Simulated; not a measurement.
**OsF2: what a guessed cell relaxes into**

Aim: relax a trial structure of OsF2 and see where it ends.

Program: an electronic-structure code. Level of theory: DFT PBE, scalar-relativistic, plane waves, PAW. These are calculated values, not measurements.

### 1 Starting point

It takes space group P4/mmm (No. 123, tetragonal). The conventional cell has a = 3.757 Å, b = 3.757 Å, c = 2.475 Å, α = 90.00°, β = 90.00°, γ = 90.00°. Os (site symmetry 4/mmm) has 8 F at 2.25 Å and 2 Os at 2.48 Å as nearest neighbours. F (site symmetry mmm) is surrounded by 4 Os at 2.25 Å.

As a file:

```xyz
3
Lattice="3.7571 0.0000 0.0000 0.0000 3.7571 0.0000 0.0000 0.0000 2.4750" Properties=species:S:1:pos:R:3 pbc="T T T"
Os    0.0000    0.0000    0.0000
F     0.0000    1.8786    1.2375
F     1.8786    0.0000    1.2375
```

A structure generator made this guess: species swapped into a database cell of Hg2Rh (P4/mmm, No. 123), with F on the Hg sites and Os on the Rh sites. Its size is a rough estimate.

### 2 A first look at the guess

Input file input.yaml:

```yaml
crystal:
  lattice:
    - [3.75711475, 0.0, 0.0]
    - [0.0, 3.75711475, 0.0]
    - [0.0, 0.0, 2.47502293]
  atoms:
    - { symbol: Os, position: [0.0, 0.0, 0.0], spin: 1.0 }
    - { symbol: F, position: [0.0, 0.5, 0.5] }
    - { symbol: F, position: [0.5, 0.0, 0.5] }
basis:
  ecutwfc: 420
kpoints:
  mp_grid: { grid: [4, 4, 8] }
hamiltonian:
  xc: pbe
scf:
  occupations: { method: gaussian, width: 0.1 }
  lower_state_search: "off"
output:
  forces: true
  stress: true
  eigenvalues: true
  populations: true
magnetization:
  spin_polarized: true
```

The run is started by

```bash
dft run input.yaml --threads 1 --pin off --max-ram 2048MiB --backend cpu --events-out ev --progress --plain --runs-dir out
```

What it wrote, cut to the lines that bear on the results:

```text
Warning: RAYON_NUM_THREADS=1 ignored (pool sized by the plan → 1); use --threads N
[...]
Pseudopotentials: kind: paw
Pseudopotential: Os, paw, valence charge 16, recommended cutoff 420 eV (normal), Os.paw
Pseudopotential: F, paw, valence charge 7, recommended cutoff 420 eV (normal), F.paw
Functional definition: PBE
[...]
Crystal: 3 atoms, lattice volume = 34.937 Å³
Basis set: ecut = 420 eV, 697 PW (Γ), exchange–correlation on 54×54×36 points (8 copies of the dense FFT grid, shifted against one another)
Bands: 20, of which v1, the nominal top of the filled ones, is band 15 counted from 1 (14 counted from 0)
Symmetry: 16 space group operations
Space group: P4/mmm (ITA 123), of the structure as read, at distance tolerance 3.3e-5 Å
Magnetic group: BNS 123.339 (UNI 999), of the structure as read, at distance tolerance 3.3e-5 Å
k-points: 30 of 128
[...]
Starting moments: Σ|m| = 1 μB on 1 of 3 sites
[...]
SCF iter   1: F=—  HF=-13001.911548 eV  |F-HF|=—  |Δ(HF+E_count)|=         —  Δρ=1.71e-1 (↑1.44e-1 ↓1.71e-1)  dr2=3.83e1  dr2_m=2.12e-1  M=0.459 μB ∫|m|=0.466 μB  β_m=0.30  ethr=3.10e-3  ⟨swp⟩=6.0  Hψ=5449  notcnv=0
[...]
spin=Collinear: Kerker preconditioning applied to the charge; magnetization (m = ρ↑ − ρ↓) channel mixes plain (no charge-response kernel on spin).
[...]
spin-set hold released at iteration 7 (site moments contracting): the magnetisation degrees of freedom join the quasi-Newton model from the next iteration; the mixer history was flushed
[...]
WARN: the starting moments were not kept: the SCF closed with an absolute magnetisation of 1.5e-6 μB, where they sum to 1 μB in size (1 site). That is at most 0.1 of that sum. Measured as dr2_m measures the in/out step, that magnetisation stands 7.8e-13 eV from none, at or under the [...]
SCF converged after 15 iterations
Magnetization: -0.0000 μB (15.0000 up, 15.0000 down)
Absolute magnetization: 0.0000 μB (∫|ρ↑−ρ↓|, with the PAW one-centre terms)
Spin contamination: 0.0000 ħ² per cell (⟨S²⟩ above its minimum at these occupations)
Per-site moments (μB) at R_I (Å): [(-5.251224498038125e-7, 0.9279336203429508), (-9.583223965284922e-8, 0.9279336203429508), (-9.583224008095768e-8, 0.9279336203429508)]
Free energy (F): -12995.512211 eV
[...]
E sigma→0 (E₀):  -12995.510881 eV
Entropy (-TS):   -0.002660 eV (-0.887 meV/atom)
Fermi energy:    13.306663 eV
[...]
--- Forces (eV/Å), atoms counted from 1 ---
  atom   1  Os    -0.00000000    -0.00000000     0.00000000
  atom   2  F      0.00000000     0.00000000     0.00000000
  atom   3  F     -0.00000000    -0.00000000     0.00000000
[...]
--- Stress (GPa, compression-positive) ---
       25.146072       0.000000       0.000000
        0.000000      25.146072       0.000000
        0.000000       0.000000      15.227981
  P = ⅓ Tr σ = 21.8400 GPa (218.400 kbar)
--- Band table (eV; the first three rows and the last of 60) ---
  k-point 0 ↑: bands = ["-73.1681", "-32.5422", "-32.5422", "-32.3626", "-13.0709", "-12.3193", "4.9765", "4.9765", "6.7345", "7.2481", "7.2481", "7.5543", "7.8530", "11.4874", "12.5264", "13.2733", "13.8999", "13.8999", "22.2247", "25.3492"]
[...]
--- Löwdin populations: 3 sites ---
  site symbol       q [e]    m [muB]
     0     Os     14.9838    -0.0000
     1      F      7.4575    -0.0000
     2      F      7.4575    -0.0000
  spilling = 0.003375 (of n_electrons = 30.000000)
```

Wall time 4.2 s (1 thread of Arm Neoverse V2, shared host); peak memory 0.28 GiB.

Site by site:

| atom | Löwdin electrons |
| --- | --- |
| Os1 | 14.98 |
| F2 | 7.46 |
| F3 | 7.46 |

The probe gives pressure 21.8 GPa, largest force 0.00 eV/Å, gap on this mesh none (metal). A guess like this is first relaxed loosely on the coarse mesh.

### 3 Coarse relaxation

Edit input.yaml of step 2 so:

```diff
@@ -25 +25,6 @@
   spin_polarized: true
+relax:
+  adjacent_minimum: "off"
+  f_tol: 0.04
+  max_steps: 70
+  cell: { stress_tol: 0.4 }
```

The run is started by

```bash
dft run input.yaml --threads 1 --pin off --max-ram 2048MiB --backend cpu --events-out ev --progress --plain --runs-dir out
```

What it wrote:

```text
Warning: RAYON_NUM_THREADS=1 ignored (pool sized by the plan → 1); use --threads N
Engine: dft, aarch64-unknown-linux-gnu
Pseudopotentials: kind: paw
Pseudopotential: Os, paw, valence charge 16, recommended cutoff 420 eV (normal), Os.paw
Pseudopotential: F, paw, valence charge 7, recommended cutoff 420 eV (normal), F.paw
Functional definition: PBE
  parameter kappa = 0.804
  parameter beta = 0.06672455060314922
  exchange = pbe_x(kappa = kappa, mu = beta*pi^2/3)
  correlation = pbe_c(beta = beta)
Crystal: 3 atoms, lattice volume = 34.937 Å³
Basis set: ecut = 420 eV, 697 PW (Γ), exchange–correlation on 54×54×36 points (8 copies of the dense FFT grid, shifted against one another)
Bands: 20, of which v1, the nominal top of the filled ones, is band 15 counted from 1 (14 counted from 0)
Symmetry: 16 space group operations
Space group: P4/mmm (ITA 123), of the structure as read, at distance tolerance 3.3e-5 Å
Magnetic group: BNS 123.339 (UNI 999), of the structure as read, at distance tolerance 3.3e-5 Å
k-points: 30 of 128
Non-local potential: Os, projectors of the file, l = 0: 3, l = 1: 2, l = 2: 2, l = 3: 1
Non-local potential: F, projectors of the file, l = 0: 2, l = 1: 2, l = 2: 1
PAW form: soft (Blöchl's): semilocal exchange-correlation on the pseudo side does not see the compensation charge
PAW one-centre angular grid: Os, 590 points (default); XC on 64 Gauss nodes
PAW one-centre angular grid: F, 110 points (default); XC on 64 Gauss nodes
Initial density: superposition of atomic densities (chi_scale 0.1, normalization cell, long waves kept (reshape's long-wave potential 0.03 eV rms))
Starting moments: Σ|m| = 1 μB on 1 of 3 sites
Initial wavefunctions: pseudopotential atomic-orbital guess
Functional: x = pbe(κ = 0.804, μ = 0.2195149727645171), c = pbe(β = 0.06672455060314922)
SCF iter   1: F=—  HF=-13001.911548 eV  |F-HF|=—  |Δ(HF+E_count)|=         —  Δρ=1.71e-1 (↑1.44e-1 ↓1.71e-1)  dr2=3.83e1  dr2_m=2.12e-1  M=0.459 μB ∫|m|=0.466 μB  β_m=0.30  ethr=3.10e-3  ⟨swp⟩=6.0  Hψ=5449  notcnv=0
preconditioner: auto → Kerker (q_TF=auto, 2.660 Å⁻¹)  [metal: Δε(μ)=0.030 eV  Ē_g=13.247 eV  σ=0.100 eV  W_gap=0.17  n_scr=10 (ndim 8)  ℏωp=29.5 eV  f_vac=0.083  D(μ)=1.80/eV (n_scr^D=18)]
spin=Collinear: Kerker preconditioning applied to the charge; magnetization (m = ρ↑ − ρ↓) channel mixes plain (no charge-response kernel on spin).
SCF iter   2: F=—  HF=-12996.299807 eV  |F-HF|=—  |Δ(HF+E_count)|=    5.61e0  Δρ=5.84e-2 (↑3.36e-2 ↓5.84e-2)  dr2=3.06e0  dr2_m=1.65e-1  M=0.237 μB ∫|m|=0.278 μB  β_m=0.30  ethr=3.10e-3  ⟨swp⟩=3.0  Hψ=2829  notcnv=0  defer=49
SCF iter   3: F=—  HF=-12995.820455 eV  |F-HF|=—  |Δ(HF+E_count)|=   4.79e-1  Δρ=4.07e-2 (↑2.33e-2 ↓4.07e-2)  dr2=1.12e0  dr2_m=1.26e-1  M=0.109 μB ∫|m|=0.150 μB  β_m=0.30  ethr=3.10e-3  ⟨swp⟩=2.2  Hψ=1965  notcnv=0  defer=41
SCF iter   4: F=—  HF=-12995.510324 eV  |F-HF|=—  |Δ(HF+E_count)|=   3.10e-1  Δρ=2.43e-2 (↑2.43e-2 ↓1.42e-2)  dr2=1.72e-1  dr2_m=7.23e-2  M=0.082 μB ∫|m|=0.110 μB  β_m=0.30  ethr=3.10e-3  ⟨swp⟩=3.1  Hψ=2532  notcnv=0  defer=40
SCF iter   5: F=—  HF=-12995.499773 eV  |F-HF|=—  |Δ(HF+E_count)|=   1.06e-2  Δρ=1.33e-2 (↑1.33e-2 ↓1.23e-2)  dr2=6.08e-2  dr2_m=4.29e-2  M=0.049 μB ∫|m|=0.075 μB  β_m=0.30  ethr=5.73e-4  ⟨swp⟩=2.1  Hψ=2011  notcnv=0  defer=40
SCF iter   6: F=—  HF=-12995.501854 eV  |F-HF|=—  |Δ(HF+E_count)|=   2.08e-3  Δρ=1.19e-2 (↑7.62e-3 ↓1.19e-2)  dr2=3.42e-2  dr2_m=2.36e-2  M=0.034 μB ∫|m|=0.056 μB  β_m=0.30  ethr=2.03e-4  ⟨swp⟩=2.1  Hψ=2225  notcnv=0  defer=40
SCF iter   7: F=—  HF=-12995.504362 eV  |F-HF|=—  |Δ(HF+E_count)|=   2.51e-3  Δρ=7.37e-3 (↑7.37e-3 ↓6.10e-3)  dr2=1.04e-2  dr2_m=1.21e-2  M=0.033 μB ∫|m|=0.050 μB  β_m=0.30  ethr=1.14e-4  ⟨swp⟩=2.1  Hψ=1936  notcnv=0  defer=40
Mixer restart at iter 7: flushing history
spin-set hold released at iteration 7 (site moments contracting): the magnetisation degrees of freedom join the quasi-Newton model from the next iteration; the mixer history was flushed
SCF iter   8: F=—  HF=-12995.505900 eV  |F-HF|=—  |Δ(HF+E_count)|=   1.54e-3  Δρ=5.15e-3 (↑5.15e-3 ↓4.59e-3)  dr2=3.79e-3  dr2_m=6.80e-3  M=0.025 μB ∫|m|=0.039 μB  β_m=0.63  ethr=3.48e-5  ⟨swp⟩=1.0  Hψ=1680  notcnv=0  defer=40
SCF iter   9: F=—  HF=-12995.510931 eV  |F-HF|=—  |Δ(HF+E_count)|=   5.03e-3  Δρ=1.30e-3 (↑1.30e-3 ↓1.03e-3)  dr2=9.35e-4  dr2_m=2.63e-4  M=0.006 μB ∫|m|=0.012 μB  β_m=0.66  ethr=1.26e-5  ⟨swp⟩=2.0  Hψ=1640  notcnv=0  defer=40
SCF iter  10: F=—  HF=-12995.511784 eV  |F-HF|=—  |Δ(HF+E_count)|=   8.53e-4  Δρ=3.61e-4 (↑3.50e-4 ↓3.61e-4)  dr2=2.64e-4  dr2_m=1.35e-5  M=0.001 μB ∫|m|=0.003 μB  β_m=0.83  ethr=3.12e-6  ⟨swp⟩=2.3  Hψ=1584  notcnv=0  defer=40
SCF iter  11: F=—  HF=-12995.512205 eV  |F-HF|=—  |Δ(HF+E_count)|=   4.21e-4  Δρ=1.12e-4 (↑1.12e-4 ↓1.07e-4)  dr2=2.33e-5  dr2_m=1.57e-6  M=-0.000 μB ∫|m|=0.001 μB  β_m=0.92  ethr=8.78e-7  ⟨swp⟩=2.0  Hψ=1803  notcnv=0  defer=40
SCF iter  12: F=—  HF=-12995.512211 eV  |F-HF|=—  |Δ(HF+E_count)|=   6.26e-6  Δρ=5.09e-5 (↑5.09e-5 ↓2.96e-5)  dr2=1.32e-6  dr2_m=2.82e-7  M=-0.000 μB ∫|m|=0.001 μB  β_m=0.96  ethr=7.78e-8  ⟨swp⟩=2.0  Hψ=1613  notcnv=0  defer=40
iter 13 did not close the SCF: its close was put off for a magnetic moment that had not settled (scf_convergence_deferred on its scf_iter line)
SCF iter  13: F=-12995.512211 eV  HF=-12995.512211 eV  |F-HF|=6.03e-8  |Δ(HF+E_count)|=   4.91e-8  Δρ=1.06e-5 (↑1.06e-5 ↓7.92e-6)  dr2=3.37e-8  dr2_m=1.88e-8  M=-0.000 μB ∫|m|=0.000 μB  β_m=0.98  ethr=3.33e-10  ⟨swp⟩=6.4  Hψ=6028  notcnv=0
iter 14 did not close the SCF: its close was put off for a magnetic moment that had not settled (scf_convergence_deferred on its scf_iter line)
SCF iter  14: F=-12995.512211 eV  HF=-12995.512211 eV  |F-HF|=4.22e-9  |Δ(HF+E_count)|=   7.69e-8  Δρ=1.89e-6 (↑1.89e-6 ↓1.62e-6)  dr2=9.59e-10  dr2_m=6.43e-10  M=-0.000 μB ∫|m|=0.000 μB  β_m=0.99  ethr=1.12e-10  ⟨swp⟩=2.4  Hψ=4429  notcnv=0
SCF iter  15: F=-12995.512211 eV  HF=-12995.512211 eV  |F-HF|=7.46e-11  |Δ(HF+E_count)|=   4.90e-9  Δρ=2.11e-7 (↑2.11e-7 ↓1.75e-7)  dr2=1.65e-11  dr2_m=5.07e-12  M=-0.000 μB ∫|m|=0.000 μB  ethr=3.20e-12  ⟨swp⟩=1.1  Hψ=3499  notcnv=0
WARN: the starting moments were not kept: the SCF closed with an absolute magnetisation of 1.5e-6 μB, where they sum to 1 μB in size (1 site). That is at most 0.1 of that sum. Measured as dr2_m measures the in/out step, that magnetisation stands 7.8e-13 eV from none, at or under the dr2_threshold of 1.0e-7 eV: it is no larger than a step whose dr2_m would equal this threshold. The system may hold no moment; this SCF shows only that its start led to no more than that. To try another start: raise the starting moments (crystal.atoms[].spin, magnetization.per_species, magnetization.initial_magnetization, or on a non-collinear deck that types none of these the spinor_matrix: blocks that start its atoms; where the total moment is fixed, keep their sum and leave initial_magnetization as it is; typed ones take the place of any that the run laid by itself, positive ones on a crystal's lanthanoids without a Hubbard term where scf.initial_density.shell_occupations: [] is typed) or, if the notice of its spin-set hold's release reads "site moments contracting" or "site moments show no strong build", lengthen the hold (scf.mixing.spin_hold: { on: { confirm: 4 } }). Each may lead to a state that holds a moment. A second SCF, from the converged charge density, with the starting moments and any scf.initial_density.shell_occupations laid on it anew, would have followed, and was not run: the deck does not ask for one (magnetization.retry_lost_moments is false, the default). To let it run, set magnetization.retry_lost_moments: true and run the deck again, where that key's refused combinations let it; where memory then withholds it, that run's warning says so.
SCF 1 converged in 15 iterations: F = -12995.512211 eV  dr2 = 1.65e-11
relax step   1: F+E_penalty+E_count = -12995.51221112 eV  Δ(F+E_penalty+E_count) = +0.000e0 eV  max|allowed force component| = 1.604e-29 eV/Å  Δτ_max = 0.0000 Å  P = +21.840 GPa  Ω = 34.937 Å³  (15 SCF iters, dr2 threshold 1.00e-7 eV, accepted)
[... 23 lines left out ...]
relax step   2: F+E_penalty+E_count = -12995.78490224 eV  Δ(F+E_penalty+E_count) = -2.727e-1 eV  max|allowed force component| = 6.048e-30 eV/Å  Δτ_max = 0.0000 Å  P = +1.767 GPa  Ω = 38.679 Å³  energy of the carried Pulay correction = -1.595e-2 eV  (10 SCF iters, dr2 threshold 3.00e-7 eV, accepted)
[... 17 lines left out ...]
relax step   3: F+E_penalty+E_count = -12995.78548612 eV  Δ(F+E_penalty+E_count) = -5.839e-4 eV  max|allowed force component| = 2.087e-30 eV/Å  Δτ_max = 0.0000 Å  P = +0.064 GPa  Ω = 39.046 Å³  energy of the carried Pulay correction = -1.743e-2 eV  (8 SCF iters, dr2 threshold 3.00e-7 eV, accepted)
[... 12 lines left out ...]
relax step   4: F+E_penalty+E_count = -12995.82445603 eV  Δ(F+E_penalty+E_count) = -3.897e-2 eV  max|allowed force component| = 2.104e-30 eV/Å  Δτ_max = 0.0000 Å  P = +1.780 GPa  Ω = 39.046 Å³  stress off target by 2.31e0 GPa  SCF on the basis re-selected at this cell (its energy is not comparable with the rows above)  (6 SCF iters)
[... 19 lines left out ...]
relax step   5: F+E_penalty+E_count = -12995.82636332 eV  Δ(F+E_penalty+E_count) = -1.907e-3 eV  max|allowed force component| = 5.469e-29 eV/Å  Δτ_max = 0.0000 Å  P = +0.272 GPa  Ω = 39.505 Å³  energy of the carried Pulay correction = -1.911e-3 eV  (9 SCF iters, dr2 threshold 3.00e-7 eV, accepted)
[... 10 lines left out ...]
relax step   6: F+E_penalty+E_count = -12995.82870410 eV  Δ(F+E_penalty+E_count) = -2.341e-3 eV  max|allowed force component| = 5.890e-29 eV/Å  Δτ_max = 0.0000 Å  P = +0.299 GPa  Ω = 39.505 Å³  stress off target by 3.61e-1 GPa  SCF on the basis re-selected at this cell (its energy is not comparable with the rows above)  (5 SCF iters)
basis re-selected at this cell: Δ(F+E_penalty+E_count) = -2.341e-3 eV, ΔP = +0.027 GPa vs the last step (what re-selecting the basis moved, of the pressure what is left beyond the Pulay correction that the steps carried, after the strain that the cell walked since its last selection, with what the two solves' SCF thresholds leave and, on support functions, any second-order correction that the steps lacked; it is no measure of the basis error at this ecutwfc). This SCF's stress stands 3.61e-1 GPa from its target on what of the cell is left free (relax.cell.stress_tol is 4.00e-1 GPa) and its largest allowed force component is 5.89e-29 eV/Å (relax.f_tol is 4.00e-2 eV/Å): within both
SCF converged after 5 iterations
Magnetization: 0.0000 μB (15.0000 up, 15.0000 down)
Absolute magnetization: 0.0000 μB (∫|ρ↑−ρ↓|, with the PAW one-centre terms)
Spin contamination: 0.0000 ħ² per cell (⟨S²⟩ above its minimum at these occupations)
Per-site moments (μB) at R_I (Å): [(1.5943009550041025e-6, 0.9686187280414932), (-5.4519796369696135e-8, 0.9686187280414932), (-5.4519796198856604e-8, 0.9686187280414932)]
Free energy (F): -12995.828704 eV
Harris-Foulkes:  -12995.828704 eV  (|F-HF|=1.50e-9)
Internal energy: -12995.823327 eV  (E = F + TS)
E sigma→0 (E₀):  -12995.826015 eV
Entropy (-TS):   -0.005377 eV (-1.792 meV/atom)
Fermi energy:    10.634225 eV
--- Per-component energies (eV) ---
  E_band       = -312.441397
  E_kinetic    = 977.341038
  E_local      = -2672.803387  (includes V_loc(G=0)·N_el)
  E_nonlocal   = 143.487603
  E_hartree    = 1032.079090
  E_xc         = -423.032555
  E_vxc        = -484.066906  (∫ρ·V_xc dr)
  E_paw        = -9411.830288  (= ΣΔE_a)
  E_vpaw       = -340.562465  (= ΣTr[D̂ρ^β])
  E_aug_tail   = 0.004021  (compensation charges beyond the density's cutoff)
  E_ewald      = -2641.068848
  E_smearing   = -0.005377  (= −TS)
  E_closure    = 0.000000  (closes the sum)
  Σ components = -12995.828704   (vs F -12995.828704, Δ=0.00e0)
--- Forces (eV/Å), atoms counted from 1 ---
  atom   1  Os     0.00000000     0.00000000     0.00000000
  atom   2  F     -0.00000000    -0.00000000     0.00000000
  atom   3  F     -0.00000000    -0.00000000     0.00000000
  max |Σ_I F_I| component: 9.47e-29 eV/Å
--- Stress (GPa, compression-positive) ---
        0.361135      -0.000000       0.000000
       -0.000000       0.361135       0.000000
        0.000000       0.000000       0.175951
  P = ⅓ Tr σ = 0.2994 GPa (2.994 kbar)
--- Band table (eV; the first three rows and the last of 60) ---
  k-point 0 ↑: bands = ["-75.7663", "-35.0669", "-35.0669", "-34.9779", "-14.3820", "-13.8701", "3.4654", "3.4654", "4.3969", "5.4959", "5.4959", "6.0729", "6.2867", "9.0836", "9.9131", "10.5444", "11.4412", "11.4412", "19.4324", "21.7449"]
  k-point 1 ↑: bands = ["-75.7523", "-35.1669", "-35.0465", "-35.0465", "-14.2771", "-13.7890", "3.2828", "3.2828", "5.1162", "5.5485", "5.5485", "5.5569", "5.5749", "9.2241", "10.4224", "11.2600", "11.2600", "11.2729", "19.7385", "21.8130"]
  k-point 2 ↑: bands = ["-75.7184", "-35.6078", "-34.9971", "-34.9971", "-14.0181", "-13.5858", "2.8054", "2.8054", "3.8170", "4.2662", "5.6965", "5.6965", "8.1440", "9.5837", "10.9873", "10.9873", "11.2666", "12.6945", "20.6426", "21.7893"]
  k-point 29 ↓: bands = ["-75.6701", "-36.1933", "-34.9332", "-34.9332", "-13.5614", "-13.5614", "3.3534", "3.4876", "3.4876", "4.8655", "5.0080", "6.4278", "7.5544", "7.5544", "9.5615", "9.9978", "11.0524", "19.9445", "20.2349", "22.0155"]
--- Relaxed structure (4 steps of the walk, 4 accepted, 2 SCFs on fresh bases) ---
  F+E_penalty+E_count = -12995.82870410 eV   max|allowed force component| = 5.890e-29 eV/Å   (the final SCF, on the basis selected at the relaxed cell)
  cell:  # Å, volume = 39.5051 Å³
    - [3.9772822338644125, -3.4308146931526355e-33, 0.0]
    - [-3.4308146931526355e-33, 3.9772822338644125, 0.0]
    - [0.0, 0.0, 2.4973529606304083]
  atoms:
    - { symbol: Os, position: [2.2026157784477852e-36, -1.668648317005898e-38, 0.0] }
    - { symbol: F, position: [-5.106063850038054e-36, 0.5000000000000001, 0.5000000000000001] }
    - { symbol: F, position: [0.5000000000000001, 8.34324158508568e-39, 0.5000000000000001] }
--- Löwdin populations: 3 sites ---
  site symbol       q [e]    m [muB]
     0     Os     14.9635     0.0000
     1      F      7.4687    -0.0000
     2      F      7.4687    -0.0000
  spilling = 0.003305 (of n_electrons = 30.000000)
```

It took 18 s on 1 thread of Arm Neoverse V2, shared host; peak memory 0.31 GiB.

The steps of the relaxation:

```csv
step,energy from step 1 (eV/cell),largest force component (eV/Å),pressure (GPa),volume (Å³)
1,0.0000,0.0000,21.84,34.94
2,-0.2727,0.0000,1.77,38.68
3,-0.2733,0.0000,0.06,39.05
4,-0.3122,0.0000,1.78,39.05
5,-0.3142,0.0000,0.27,39.51
6,-0.3165,0.0000,0.30,39.51
```

Step 1 is the start. Steps 4, 6 each repeat the geometry before them on a plane-wave basis chosen anew, so the energy can jump there without any move.

|  | before | after | change |
| --- | --- | --- | --- |
| a (Å) | 3.757 | 3.977 | +5.9 % |
| b (Å) | 3.757 | 3.977 | +5.9 % |
| c (Å) | 2.475 | 2.497 | +0.9 % |
| volume (Å³/atom) | 11.65 | 13.17 | +13.1 % |
| shortest distance (Å) | 2.250 | 2.348 | +4.4 % |
| space group (0.01 Å) | P4/mmm | P4/mmm | same |

Forces and stress were held to the start's 16 operations: a distortion of lower symmetry was not tested.

By site:

| atom | Löwdin electrons |
| --- | --- |
| Os1 | 14.96 |
| F2 | 7.47 |
| F3 | 7.47 |

(Part 1 of 2 ends here.)
